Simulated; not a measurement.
# In3OsRh: a trial structure relaxed, part 2 of 3

Aim: relax In3OsRh from this start, tetragonal perovskite type (P4mm, No. 99), and see where it ends.

DFT PBE, scalar-relativistic, plane waves, PAW. The steps go on from the part before.

### Step 3. Coarse relaxation

input.yaml reads:

```yaml
crystal:
  lattice:
    - [4.3772982715, 0.0, 0.0]
    - [0.0, 4.3772982715, 0.0]
    - [0.0, 0.0, 4.4321516333]
  atoms:
    - { symbol: In, position: [0.5, 0.5, 0.975] }
    - { symbol: In, position: [0.0, 0.5, 0.485] }
    - { symbol: In, position: [0.5, 0.0, 0.485] }
    - { symbol: Os, position: [0.0, 0.0, 0.0] }
    - { symbol: Rh, position: [0.5, 0.5, 0.515] }
basis:
  ecutwfc: 420
kpoints:
  mp_grid: { grid: [4, 4, 4] }
hamiltonian:
  xc: pbe
scf:
  occupations: { method: gaussian, width: 0.1 }
  lower_state_search: "off"
output:
  forces: true
  stress: true
  eigenvalues: true
relax:
  adjacent_minimum: "off"
  f_tol: 0.04
  max_steps: 70
  cell: { stress_tol: 0.4 }
```

The run is started by

```console
dft run input.yaml --threads 1 --pin off --max-ram 2560MiB --backend cpu --events-out ev --progress --plain --runs-dir out
```

The program printed:

```text
Warning: RAYON_NUM_THREADS=1 ignored (pool sized by the plan → 1); use --threads N
Engine: dft, aarch64-unknown-linux-gnu
Pseudopotentials: kind: paw
Pseudopotential: In, paw, valence charge 13, recommended cutoff 420 eV (normal), In.paw
Pseudopotential: Os, paw, valence charge 16, recommended cutoff 420 eV (normal), Os.paw
Pseudopotential: Rh, paw, valence charge 17, recommended cutoff 420 eV (normal), Rh.paw
Functional definition: PBE
  parameter kappa = 0.804
  parameter beta = 0.06672455060314922
  exchange = pbe_x(kappa = kappa, mu = beta*pi^2/3)
  correlation = pbe_c(beta = beta)
Crystal: 5 atoms, lattice volume = 84.923 Å³
Basis set: ecut = 420 eV, 1687 PW (Γ), exchange–correlation on 60×60×60 points (8 copies of the dense FFT grid, shifted against one another)
Bands: 44, of which v1, the nominal top of the filled ones, is band 36 counted from 1 (35 counted from 0)
Symmetry: 8 space group operations
Space group: P4mm (ITA 99), of the structure as read, at distance tolerance 4.4e-5 Å
k-points: 18 of 64 (time reversal used)
Non-local potential: In, projectors of the file, l = 0: 2, l = 1: 2, l = 2: 2, l = 3: 2
Non-local potential: Os, projectors of the file, l = 0: 3, l = 1: 2, l = 2: 2, l = 3: 1
Non-local potential: Rh, projectors of the file, l = 0: 3, l = 1: 2, l = 2: 2, l = 3: 1
PAW form: soft (Blöchl's): semilocal exchange-correlation on the pseudo side does not see the compensation charge
PAW one-centre angular grid: In, 590 points (default); XC on 64 Gauss nodes
PAW one-centre angular grid: Os, 590 points (default); XC on 64 Gauss nodes
PAW one-centre angular grid: Rh, 590 points (default); XC on 64 Gauss nodes
Initial density: superposition of atomic densities (neutral atoms: chi_scale 0, normalization atom), corrected by the library's trained network
Initial wavefunctions: pseudopotential atomic-orbital guess
Functional: x = pbe(κ = 0.804, μ = 0.2195149727645171), c = pbe(β = 0.06672455060314922)
SCF iter   1: F=—  HF=-34569.677037 eV  |F-HF|=—  |Δ(HF+E_count)|=         —  Δρ=1.10e-2  dr2=1.09e-1  ethr=1.77e-3  ⟨swp⟩=6.9  Hψ=3513  notcnv=0  defer=5
preconditioner: auto → Resta (q_TF=auto, 2.654 Å⁻¹)  ε∞=5.8  [insulator: Δε(μ)=0.256 eV  Ē_g=13.780 eV  σ=0.100 eV  W_gap=0.55  n_scr=26 (ndim 8)  ℏωp=30.2 eV  f_vac=0.000  D(μ)=3.63/eV (n_scr^D=26)  ε∞_Penn≈5.8]
SCF iter   2: F=—  HF=-34569.663309 eV  |F-HF|=—  |Δ(HF+E_count)|=   1.37e-2  Δρ=5.43e-3  dr2=2.52e-2  ethr=1.52e-4  ⟨swp⟩=1.3  Hψ=941  notcnv=0  defer=11
SCF iter   3: F=—  HF=-34569.656494 eV  |F-HF|=—  |Δ(HF+E_count)|=   6.81e-3  Δρ=8.18e-4  dr2=7.38e-4  ethr=3.50e-5  ⟨swp⟩=2.0  Hψ=926  notcnv=0  defer=11
SCF iter   4: F=—  HF=-34569.656314 eV  |F-HF|=—  |Δ(HF+E_count)|=   1.80e-4  Δρ=1.65e-4  dr2=2.06e-5  ethr=1.02e-6  ⟨swp⟩=2.1  Hψ=996  notcnv=0  defer=11
SCF iter   5: F=—  HF=-34569.656251 eV  |F-HF|=—  |Δ(HF+E_count)|=   6.24e-5  Δρ=4.77e-5  dr2=1.85e-6  ethr=2.87e-8  ⟨swp⟩=2.1  Hψ=1360  notcnv=0  defer=11
SCF iter   6: F=—  HF=-34569.656251 eV  |F-HF|=—  |Δ(HF+E_count)|=   1.55e-7  Δρ=1.23e-5  dr2=1.17e-7  ethr=2.57e-9  ⟨swp⟩=2.0  Hψ=1163  notcnv=0  defer=11
SCF iter   7: F=-34569.656251 eV  HF=-34569.656251 eV  |F-HF|=2.40e-10  |Δ(HF+E_count)|=   6.93e-9  Δρ=2.87e-6  dr2=5.58e-9  ethr=1.39e-10  ⟨swp⟩=9.1  Hψ=3130  notcnv=0
SCF 1 converged in 7 iterations: F = -34569.656251 eV  dr2 = 5.58e-9
relax step   1: F+E_penalty+E_count = -34569.65625100 eV  Δ(F+E_penalty+E_count) = +0.000e0 eV  max|allowed force component| = 1.204e1 eV/Å  Δτ_max = 0.0000 Å  P = +69.503 GPa  Ω = 84.923 Å³  (7 SCF iters, dr2 threshold 1.00e-7 eV, accepted)
Crystal: 5 atoms, lattice volume = 97.420 Å³
Basis set: ecut = 420 eV, 1895 PW (Γ), exchange–correlation on 60×60×60 points (8 copies of the dense FFT grid, shifted against one another)
Initial density: handed on by an earlier stage of this run
Initial wavefunctions: those handed on with the density
iter 1 solved again at ethr=7.01e-4 eV; its pass at ethr=3.10e-3 eV (dr2=5.04e-1 eV) is discarded
SCF iter   1: F=—  HF=-34574.047412 eV  |F-HF|=—  |Δ(HF+E_count)|=         —  Δρ=2.02e-2  dr2=4.96e-1  ethr=7.01e-4  ⟨swp⟩=1.1  Hψ=4348  notcnv=0
preconditioner: auto → Kerker (q_TF=auto, 2.594 Å⁻¹)  [metal: Δε(μ)=0.023 eV  Ē_g=12.959 eV  σ=0.100 eV  W_gap=0.13  n_scr=26 (ndim 8)  ℏωp=28.2 eV  f_vac=0.000  D(μ)=5.22/eV (n_scr^D=56)]
SCF iter   2: F=—  HF=-34573.973991 eV  |F-HF|=—  |Δ(HF+E_count)|=   7.34e-2  Δρ=9.24e-3  dr2=1.18e-1  ethr=6.88e-4  ⟨swp⟩=2.0  Hψ=1187  notcnv=0
SCF iter   3: F=—  HF=-34573.954179 eV  |F-HF|=—  |Δ(HF+E_count)|=   1.98e-2  Δρ=1.77e-3  dr2=4.14e-3  ethr=1.63e-4  ⟨swp⟩=2.1  Hψ=1379  notcnv=0
SCF iter   4: F=—  HF=-34573.953518 eV  |F-HF|=—  |Δ(HF+E_count)|=   6.61e-4  Δρ=4.25e-4  dr2=3.01e-4  ethr=5.75e-6  ⟨swp⟩=2.3  Hψ=1457  notcnv=0
SCF iter   5: F=—  HF=-34573.953361 eV  |F-HF|=—  |Δ(HF+E_count)|=   1.57e-4  Δρ=1.87e-4  dr2=2.45e-5  ethr=4.18e-7  ⟨swp⟩=2.2  Hψ=1097  notcnv=0
SCF iter   6: F=—  HF=-34573.953358 eV  |F-HF|=—  |Δ(HF+E_count)|=   2.53e-6  Δρ=5.90e-5  dr2=1.86e-6  ethr=3.40e-8  ⟨swp⟩=2.3  Hψ=1280  notcnv=0
SCF iter   7: F=-34573.953358 eV  HF=-34573.953358 eV  |F-HF|=7.59e-8  |Δ(HF+E_count)|=   1.20e-9  Δρ=2.15e-5  dr2=3.10e-7  ethr=6.94e-10  ⟨swp⟩=6.9  Hψ=3065  notcnv=0
SCF 2 converged in 7 iterations: F = -34573.953358 eV  dr2 = 3.10e-7
relax step   2: F+E_penalty+E_count = -34573.95335803 eV  Δ(F+E_penalty+E_count) = -4.297e0 eV  max|allowed force component| = 3.588e0 eV/Å  Δτ_max = 0.1575 Å  P = +29.873 GPa  Ω = 97.420 Å³  energy of the carried Pulay correction = -1.232e-2 eV  (7 SCF iters, dr2 threshold 5.00e-7 eV, accepted)
Crystal: 5 atoms, lattice volume = 107.979 Å³
Basis set: ecut = 420 eV, 2103 PW (Γ), exchange–correlation on 60×60×60 points (8 copies of the dense FFT grid, shifted against one another)
iter 1 solved again at ethr=5.68e-4 eV; its pass at ethr=3.10e-3 eV (dr2=4.09e-1 eV) is discarded
SCF iter   1: F=—  HF=-34575.455931 eV  |F-HF|=—  |Δ(HF+E_count)|=         —  Δρ=1.91e-2  dr2=4.05e-1  ethr=5.68e-4  ⟨swp⟩=1.1  Hψ=4241  notcnv=0
preconditioner: auto → Kerker (q_TF=auto, 2.550 Å⁻¹)  [metal: Δε(μ)=0.027 eV  Ē_g=12.375 eV  σ=0.100 eV  W_gap=0.15  n_scr=26 (ndim 8)  ℏωp=26.7 eV  f_vac=0.000  D(μ)=5.46/eV (n_scr^D=56)]
SCF iter   2: F=—  HF=-34575.402695 eV  |F-HF|=—  |Δ(HF+E_count)|=   5.32e-2  Δρ=9.61e-3  dr2=9.78e-2  ethr=5.63e-4  ⟨swp⟩=1.9  Hψ=864  notcnv=0
SCF iter   3: F=—  HF=-34575.388604 eV  |F-HF|=—  |Δ(HF+E_count)|=   1.41e-2  Δρ=1.96e-3  dr2=2.22e-3  ethr=1.36e-4  ⟨swp⟩=2.0  Hψ=1063  notcnv=0
SCF iter   4: F=—  HF=-34575.388634 eV  |F-HF|=—  |Δ(HF+E_count)|=   3.03e-5  Δρ=4.06e-4  dr2=2.52e-4  ethr=3.09e-6  ⟨swp⟩=2.6  Hψ=1422  notcnv=0
SCF iter   5: F=—  HF=-34575.388576 eV  |F-HF|=—  |Δ(HF+E_count)|=   5.79e-5  Δρ=1.91e-4  dr2=3.32e-5  ethr=3.50e-7  ⟨swp⟩=1.8  Hψ=1266  notcnv=0
SCF iter   6: F=—  HF=-34575.388574 eV  |F-HF|=—  |Δ(HF+E_count)|=   2.71e-6  Δρ=6.59e-5  dr2=3.43e-6  ethr=4.61e-8  ⟨swp⟩=2.2  Hψ=1346  notcnv=0
SCF iter   7: F=—  HF=-34575.388573 eV  |F-HF|=—  |Δ(HF+E_count)|=   1.83e-7  Δρ=2.30e-5  dr2=5.46e-7  ethr=6.94e-10  ⟨swp⟩=6.8  Hψ=3379  notcnv=0
SCF iter   8: F=-34575.388573 eV  HF=-34575.388573 eV  |F-HF|=1.49e-8  |Δ(HF+E_count)|=   1.64e-8  Δρ=1.10e-5  dr2=6.34e-8  ethr=6.94e-10  ⟨swp⟩=4.0  Hψ=2706  notcnv=0
SCF 3 converged in 8 iterations: F = -34575.388573 eV  dr2 = 6.34e-8
relax step   3: F+E_penalty+E_count = -34575.38857345 eV  Δ(F+E_penalty+E_count) = -1.435e0 eV  max|allowed force component| = 1.874e0 eV/Å  Δτ_max = 0.1240 Å  P = +12.120 GPa  Ω = 107.979 Å³  energy of the carried Pulay correction = -2.149e-2 eV  (8 SCF iters, dr2 threshold 5.00e-7 eV, accepted)
[... from here on, the SCF cycles and remarks between the steps are left out ...]
relax step   4: F+E_penalty+E_count = -34575.90244598 eV  Δ(F+E_penalty+E_count) = -5.139e-1 eV  max|allowed force component| = 7.253e-1 eV/Å  Δτ_max = 0.1965 Å  P = +0.203 GPa  Ω = 117.429 Å³  energy of the carried Pulay correction = -2.891e-2 eV  (8 SCF iters, dr2 threshold 5.00e-7 eV, accepted)
relax step   5: F+E_penalty+E_count = -34575.94810415 eV  Δ(F+E_penalty+E_count) = -4.566e-2 eV  max|allowed force component| = 2.938e-1 eV/Å  Δτ_max = 0.0475 Å  P = -1.260 GPa  Ω = 118.285 Å³  energy of the carried Pulay correction = -2.955e-2 eV  (7 SCF iters, dr2 threshold 5.00e-7 eV, accepted)
relax step   6: F+E_penalty+E_count = -34576.03089712 eV  Δ(F+E_penalty+E_count) = -8.279e-2 eV  max|allowed force component| = 5.267e-1 eV/Å  Δτ_max = 0.0785 Å  P = -2.288 GPa  Ω = 117.737 Å³  energy of the carried Pulay correction = -2.914e-2 eV  (8 SCF iters, dr2 threshold 5.00e-7 eV, accepted)
relax step   7: F+E_penalty+E_count = -34576.09941237 eV  Δ(F+E_penalty+E_count) = -6.852e-2 eV  max|allowed force component| = 9.080e-1 eV/Å  Δτ_max = 0.1031 Å  P = -2.267 GPa  Ω = 116.157 Å³  energy of the carried Pulay correction = -2.795e-2 eV  (8 SCF iters, dr2 threshold 5.00e-7 eV, accepted)
relax step   8: F+E_penalty+E_count = -34576.28473365 eV  Δ(F+E_penalty+E_count) = -1.853e-1 eV  max|allowed force component| = 9.803e-1 eV/Å  Δτ_max = 0.1948 Å  P = -0.200 GPa  Ω = 113.873 Å³  energy of the carried Pulay correction = -2.620e-2 eV  (7 SCF iters, dr2 threshold 5.00e-7 eV, accepted)
relax step   9: F+E_penalty+E_count = -34576.50947381 eV  Δ(F+E_penalty+E_count) = -2.247e-1 eV  max|allowed force component| = 7.475e-1 eV/Å  Δτ_max = 0.1949 Å  P = +2.092 GPa  Ω = 113.860 Å³  energy of the carried Pulay correction = -2.619e-2 eV  (6 SCF iters, dr2 threshold 5.00e-7 eV, accepted)
relax step  10: F+E_penalty+E_count = -34576.65048748 eV  Δ(F+E_penalty+E_count) = -1.410e-1 eV  max|allowed force component| = 4.459e-1 eV/Å  Δτ_max = 0.1934 Å  P = +2.699 GPa  Ω = 117.384 Å³  energy of the carried Pulay correction = -2.887e-2 eV  (8 SCF iters, dr2 threshold 5.00e-7 eV, accepted)
relax step  11: F+E_penalty+E_count = -34576.68089194 eV  Δ(F+E_penalty+E_count) = -3.040e-2 eV  max|allowed force component| = 2.033e0 eV/Å  Δτ_max = 0.0922 Å  P = -0.122 GPa  Ω = 123.448 Å³  energy of the carried Pulay correction = -3.329e-2 eV  (9 SCF iters, dr2 threshold 5.00e-7 eV, accepted)
relax step  12: F+E_penalty+E_count = -34576.83211252 eV  Δ(F+E_penalty+E_count) = -1.512e-1 eV  max|allowed force component| = 1.327e0 eV/Å  Δτ_max = 0.1939 Å  P = -3.560 GPa  Ω = 133.506 Å³  energy of the carried Pulay correction = -4.009e-2 eV  (7 SCF iters, dr2 threshold 5.00e-7 eV, accepted)
relax step  13: F+E_penalty+E_count = -34576.89016953 eV  Δ(F+E_penalty+E_count) = -5.806e-2 eV  max|allowed force component| = 1.377e-1 eV/Å  Δτ_max = 0.1049 Å  P = +0.225 GPa  Ω = 129.455 Å³  energy of the carried Pulay correction = -3.742e-2 eV  (7 SCF iters, dr2 threshold 5.00e-7 eV, accepted)
relax step  14: F+E_penalty+E_count = -34576.90157047 eV  Δ(F+E_penalty+E_count) = -1.140e-2 eV  max|allowed force component| = 2.090e-1 eV/Å  Δτ_max = 0.2000 Å  P = +2.556 GPa  Ω = 127.435 Å³  energy of the carried Pulay correction = -3.606e-2 eV  (8 SCF iters, dr2 threshold 5.00e-7 eV, accepted)
relax step  15: F+E_penalty+E_count = -34576.94539199 eV  Δ(F+E_penalty+E_count) = -4.382e-2 eV  max|allowed force component| = 9.474e-2 eV/Å  Δτ_max = 0.1032 Å  P = -0.227 GPa  Ω = 129.878 Å³  energy of the carried Pulay correction = -3.771e-2 eV  (7 SCF iters, dr2 threshold 5.00e-7 eV, accepted)
relax step  16: F+E_penalty+E_count = -34576.94662199 eV  Δ(F+E_penalty+E_count) = -1.230e-3 eV  max|allowed force component| = 1.051e-2 eV/Å  Δτ_max = 0.0162 Å  P = -0.002 GPa  Ω = 129.787 Å³  energy of the carried Pulay correction = -3.764e-2 eV  (6 SCF iters, dr2 threshold 5.00e-7 eV, accepted)
relax step  17: F+E_penalty+E_count = -34577.16061786 eV  Δ(F+E_penalty+E_count) = -2.140e-1 eV  max|allowed force component| = 1.817e-2 eV/Å  Δτ_max = 0.0000 Å  P = +2.919 GPa  Ω = 129.787 Å³  stress off target by 2.92e0 GPa  SCF on the basis re-selected at this cell (its energy is not comparable with the rows above)  (7 SCF iters)
relax step  18: F+E_penalty+E_count = -34577.22103750 eV  Δ(F+E_penalty+E_count) = -6.042e-2 eV  max|allowed force component| = 3.090e-2 eV/Å  Δτ_max = 0.0666 Å  P = +1.244 GPa  Ω = 134.525 Å³  energy of the carried Pulay correction = -1.942e-3 eV  (7 SCF iters, dr2 threshold 5.00e-7 eV, accepted)
relax step  19: F+E_penalty+E_count = -34577.24017859 eV  Δ(F+E_penalty+E_count) = -1.914e-2 eV  max|allowed force component| = 2.714e-2 eV/Å  Δτ_max = 0.0949 Å  P = -0.088 GPa  Ω = 139.120 Å³  energy of the carried Pulay correction = -4.059e-3 eV  (7 SCF iters, dr2 threshold 5.00e-7 eV, accepted)
iter 1 solved again at ethr=9.48e-8 eV; its pass at ethr=3.10e-3 eV (dr2=6.83e-5 eV) is discarded
SCF iter   1: F=—  HF=-34577.239570 eV  |F-HF|=—  |Δ(HF+E_count)|=         —  Δρ=3.90e-4  dr2=1.42e-5  ethr=9.48e-8  ⟨swp⟩=3.3  Hψ=5150  notcnv=0
preconditioner: auto → LDOS  [metal: Δε(μ)=0.002 eV  Ē_g=11.654 eV  σ=0.100 eV  W_gap=0.01  n_scr=32 (ndim 8)  ℏωp=23.6 eV  f_vac=0.118  D(μ)=5.88/eV (n_scr^D=56)  β→1.0]
SCF iter   2: F=—  HF=-34577.243322 eV  |F-HF|=—  |Δ(HF+E_count)|=   3.75e-3  Δρ=6.22e-5  dr2=8.96e-6  ethr=1.97e-8  ⟨swp⟩=2.0  Hψ=1430  notcnv=0
SCF iter   3: F=—  HF=-34577.243309 eV  |F-HF|=—  |Δ(HF+E_count)|=   1.26e-5  Δρ=2.41e-5  dr2=7.34e-7  ethr=1.24e-8  ⟨swp⟩=2.2  Hψ=1289  notcnv=0
SCF iter   4: F=—  HF=-34577.243321 eV  |F-HF|=—  |Δ(HF+E_count)|=   1.14e-5  Δρ=1.47e-5  dr2=3.33e-7  ethr=1.02e-9  ⟨swp⟩=2.0  Hψ=1315  notcnv=0
SCF iter   5: F=—  HF=-34577.243321 eV  |F-HF|=—  |Δ(HF+E_count)|=   1.73e-7  Δρ=7.53e-6  dr2=7.11e-8  ethr=4.63e-10  ⟨swp⟩=3.0  Hψ=1443  notcnv=0
SCF iter   6: F=—  HF=-34577.243321 eV  |F-HF|=—  |Δ(HF+E_count)|=   4.57e-9  Δρ=1.38e-6  dr2=4.11e-9  ethr=9.87e-11  ⟨swp⟩=1.7  Hψ=804  notcnv=0
SCF iter   7: F=-34577.243321 eV  HF=-34577.243321 eV  |F-HF|=1.60e-10  |Δ(HF+E_count)|=   1.38e-9  Δρ=3.74e-7  dr2=2.18e-10  ethr=4.44e-12  ⟨swp⟩=4.2  Hψ=2402  notcnv=0
SCF 20 converged in 7 iterations: F = -34577.243321 eV  dr2 = 2.18e-10
relax step  20: F+E_penalty+E_count = -34577.24332074 eV  Δ(F+E_penalty+E_count) = -3.142e-3 eV  max|allowed force component| = 2.689e-2 eV/Å  Δτ_max = 0.0000 Å  P = -0.122 GPa  Ω = 139.120 Å³  stress off target by 3.63e-1 GPa  SCF on the basis re-selected at this cell (its energy is not comparable with the rows above)  (7 SCF iters)
basis re-selected at this cell: Δ(F+E_penalty+E_count) = -3.142e-3 eV, ΔP = -0.034 GPa vs the last step (what re-selecting the basis moved, of the pressure what is left beyond the Pulay correction that the steps carried, after the strain that the cell walked since its last selection, with what the two solves' SCF thresholds leave and, on support functions, any second-order correction that the steps lacked; it is no measure of the basis error at this ecutwfc). This SCF's stress stands 3.63e-1 GPa from its target on what of the cell is left free (relax.cell.stress_tol is 4.00e-1 GPa) and its largest allowed force component is 2.69e-2 eV/Å (relax.f_tol is 4.00e-2 eV/Å): within both
SCF converged after 7 iterations
Free energy (F): -34577.243321 eV
Harris-Foulkes:  -34577.243321 eV  (|F-HF|=1.60e-10)
Internal energy: -34577.213937 eV  (E = F + TS)
E sigma→0 (E₀):  -34577.228629 eV
Entropy (-TS):   -0.029383 eV (-5.877 meV/atom)
Fermi energy:    9.198074 eV
--- Per-component energies (eV) ---
  E_band       = -698.014135
  E_kinetic    = 1869.311209
  E_local      = -9118.280402  (includes V_loc(G=0)·N_el)
  E_nonlocal   = 1455.511547
  E_hartree    = 3670.545953
  E_xc         = -1132.797803
  E_vxc        = -857.550493  (∫ρ·V_xc dr)
  E_paw        = -25061.730160  (= ΣΔE_a)
  E_vpaw       = -1388.098381  (= ΣTr[D̂ρ^β])
  E_aug_tail   = 0.000914  (compensation charges beyond the density's cutoff)
  E_ewald      = -6259.775195
  E_smearing   = -0.029383  (= −TS)
  E_closure    = -0.000000  (closes the sum)
  Σ components = -34577.243321   (vs F -34577.243321, Δ=0.00e0)
--- Forces (eV/Å), atoms counted from 1 ---
  atom   1  In     0.00000000    -0.00000000     0.02672379
  atom   2  In     0.00000000    -0.00000000    -0.00951469
  atom   3  In    -0.00000000     0.00000000    -0.00951469
  atom   4  Os     0.00000000    -0.00000000     0.01919932
  atom   5  Rh    -0.00000000    -0.00000000    -0.02689527
  max |Σ_I F_I| component: 1.54e-6 eV/Å
--- Stress (GPa, compression-positive) ---
       -0.002098       0.000000       0.000000
        0.000000      -0.002098      -0.000000
        0.000000      -0.000000      -0.363190
  P = ⅓ Tr σ = -0.1225 GPa (-1.225 kbar)
--- Band table (eV; the first three rows and the last of 18) ---
  k-point 0: bands = ["-75.4369", "-68.7615", "-36.7838", "-36.6948", "-36.6948", "-35.0700", "-35.0700", "-34.6715", "-5.4218", "-5.3644", "-5.3424", "-5.3249", "-5.3249", "-5.0494", "-5.0059", "-4.9635", "-4.9531", "-4.8621", "-4.8578", "-4.8578", "-4.8193", "-4.8193", "-4.6409", "1.1374", "4.0107", "4.4081", "7.0743", "7.1713", "7.1713", "7.6299", "7.8046", "7.8046", "8.4024", "8.8750", "8.8750", "8.9476", "8.9737", "9.5824", "11.2100", "12.0174", "12.7745", "12.7745", "13.9530", "14.0039"]
  k-point 1: bands = ["-75.4369", "-68.7615", "-36.7852", "-36.6948", "-36.6948", "-35.0700", "-35.0700", "-34.6715", "-5.3675", "-5.3609", "-5.3404", "-5.3006", "-5.3006", "-5.0504", "-5.0056", "-4.9617", "-4.9550", "-4.8765", "-4.8765", "-4.8636", "-4.8222", "-4.8222", "-4.6409", "1.3848", "4.0457", "4.1854", "6.7703", "6.9361", "6.9361", "7.0763", "7.9453", "7.9453", "8.3956", "8.8226", "8.9736", "9.1272", "9.1272", "10.1041", "10.9687", "12.1975", "12.6025", "12.6025", "13.5205", "13.7350"]
  k-point 2: bands = ["-75.4369", "-68.7614", "-36.7867", "-36.6948", "-36.6948", "-35.0700", "-35.0700", "-34.6715", "-5.3573", "-5.3384", "-5.3121", "-5.2737", "-5.2737", "-5.0521", "-5.0053", "-4.9599", "-4.9568", "-4.8991", "-4.8991", "-4.8651", "-4.8239", "-4.8239", "-4.6409", "1.7279", "3.8114", "4.0819", "6.2014", "6.7755", "6.7755", "7.0784", "7.9939", "7.9939", "8.3879", "8.9736", "8.9782", "9.4638", "9.4638", "10.2716", "10.7261", "11.3340", "12.1667", "12.1667", "13.2736", "13.8532"]
  k-point 17: bands = ["-75.4368", "-68.7612", "-36.7867", "-36.6977", "-36.6977", "-35.0721", "-35.0721", "-34.6711", "-5.3602", "-5.3440", "-5.3120", "-5.2844", "-5.2844", "-4.9446", "-4.9446", "-4.9172", "-4.8914", "-4.8696", "-4.8696", "-4.8339", "-4.8324", "-4.7416", "-4.7416", "4.5133", "4.5133", "4.6949", "5.0659", "5.1168", "6.1763", "6.1763", "6.2572", "6.4263", "7.5827", "8.4299", "8.6229", "8.6229", "9.2471", "9.4435", "10.5849", "10.5849", "10.9707", "16.2094", "16.2094", "18.0581"]
--- Relaxed structure (18 steps of the walk, 18 accepted, 2 SCFs on fresh bases) ---
  F+E_penalty+E_count = -34577.24332074 eV   max|allowed force component| = 2.689e-2 eV/Å   (the final SCF, on the basis selected at the relaxed cell)
  cell:  # Å, volume = 139.1198 Å³
    - [5.175394725687251, 4.79487921034974e-35, 2.1097468525538854e-33]
    - [-7.19231881552461e-34, 5.175394725687251, 0.0]
    - [2.1361847830378624e-33, 0.0, 5.194002034250959]
  atoms:
    - { symbol: In, position: [0.5, 0.5, 0.8960886501227294] }
    - { symbol: In, position: [2.4066984112983768e-33, 0.5, 0.4339328464623981] }
    - { symbol: In, position: [0.5, 1.6594037059414507e-69, 0.4339328464623981] }
    - { symbol: Os, position: [-1.3331437269166515e-33, 1.2868893973670072e-84, 0.30476852202310756] }
    - { symbol: Rh, position: [0.5, 0.5, 0.3912771349293673] }
```

Run time: 2.5 min. Hardware: 1 thread of Arm Neoverse V2, shared host; peak memory 0.41 GiB.

Relaxation path:

| step | E - E(step 1) (eV/cell) | largest force component (eV/Å) | pressure (GPa) | volume (Å³) |
| --- | --- | --- | --- | --- |
| 1 | 0.0000 | 12.0443 | 69.50 | 84.92 |
| 2 | -4.2971 | 3.5876 | 29.87 | 97.42 |
| 3 | -5.7323 | 1.8744 | 12.12 | 107.98 |
| 4 | -6.2462 | 0.7253 | 0.20 | 117.43 |
| 5 | -6.2919 | 0.2938 | -1.26 | 118.28 |
| 6 | -6.3746 | 0.5267 | -2.29 | 117.74 |
| 7 | -6.4432 | 0.9080 | -2.27 | 116.16 |
| 8 | -6.6285 | 0.9803 | -0.20 | 113.87 |
| 9 | -6.8532 | 0.7475 | 2.09 | 113.86 |
| 10 | -6.9942 | 0.4459 | 2.70 | 117.38 |
| 11 | -7.0246 | 2.0326 | -0.12 | 123.45 |
| 12 | -7.1759 | 1.3269 | -3.56 | 133.51 |
| 13 | -7.2339 | 0.1377 | 0.22 | 129.46 |
| 14 | -7.2453 | 0.2090 | 2.56 | 127.44 |
| 15 | -7.2891 | 0.0947 | -0.23 | 129.88 |
| 16 | -7.2904 | 0.0105 | 0.00 | 129.79 |
| 17 | -7.5044 | 0.0182 | 2.92 | 129.79 |
| 18 | -7.5648 | 0.0309 | 1.24 | 134.52 |
| 19 | -7.5839 | 0.0271 | -0.09 | 139.12 |
| 20 | -7.5871 | 0.0269 | -0.12 | 139.12 |

Step 1 is the start. Steps 17, 20 each repeat the geometry before them on a plane-wave basis chosen anew, so the energy can jump there without any move.

|  | before | after | change |
| --- | --- | --- | --- |
| a (Å) | 4.377 | 5.175 | +18.2 % |
| b (Å) | 4.377 | 5.175 | +18.2 % |
| c (Å) | 4.432 | 5.194 | +17.2 % |
| volume (Å³/atom) | 16.98 | 27.82 | +63.8 % |
| shortest distance (Å) | 2.039 | 2.572 | +26.2 % |
| space group (0.01 Å) | P4mm | P4mm | same |

The run keeps the 8 symmetry operations of the start, so it could not have lowered the symmetry.

[end of part 2 of 3]
